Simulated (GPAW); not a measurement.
Ta2C:

```xyz
3
Lattice="3.1059 0.0000 0.0000 -1.5530 2.6898 0.0000 0.0000 0.0000 4.9464" Properties=species:S:1:pos:R:3 pbc="T T T"
Ta    1.5530    0.8966    3.6999
Ta    0.0000    1.7932    1.2465
C     0.0000    0.0000    0.0000
```

* Program: GPAW 26.7.0
* Task: single point
* Functional: PBEsol
* Potentials or basis: PAW data sets generated in the run's folder for this functional
* Cutoff: 800 eV
* Basis: pw
* k mesh: 10 × 10 × 6
* Occupations: fermi-dirac, width 0.05 eV
* Spin: no spin polarisation

On this cell: pressure -2.6 GPa; largest force 0.045 eV/Å; band gap on the k mesh none (metal or under the smearing width).

The same run follows on a disturbed copy (atoms moved at random, drawn with an rms of 0.05 Å):

```
Ta C
1.0
     3.10590    0.00000    0.00000
    -1.55295    2.68979    0.00000
     0.00000    0.00000    4.94640
Ta C
2 1
Direct
  0.67865 0.34142 0.75177
  0.32986 0.66621 0.25917
  0.01100 0.99955 0.00600
```

What does the disturbed cell give?

The energy (extrapolated to zero smearing) moves by +4.7 meV/atom; pressure -3.1 GPa; largest force 0.551 eV/Å; band gap on the k mesh none (metal or under the smearing width).

Forces on the atoms (eV/Å):
```
Ta   0.069 -0.224  0.215
Ta   0.431 -0.001 -0.161
C   -0.500  0.225 -0.055
```

Stress tensor (GPa, compression positive):
```
-2.66  0.01  1.00
 0.01 -2.74  0.60
 1.00  0.60 -3.76
```

Run times: of two timed runs behind this (PBEsol single point; inputs of 3 atoms), the shorter took 82 s of wall time and the longer 6 min, on one thread of Arm Neoverse V2. The hosts were shared, so the times are rough.
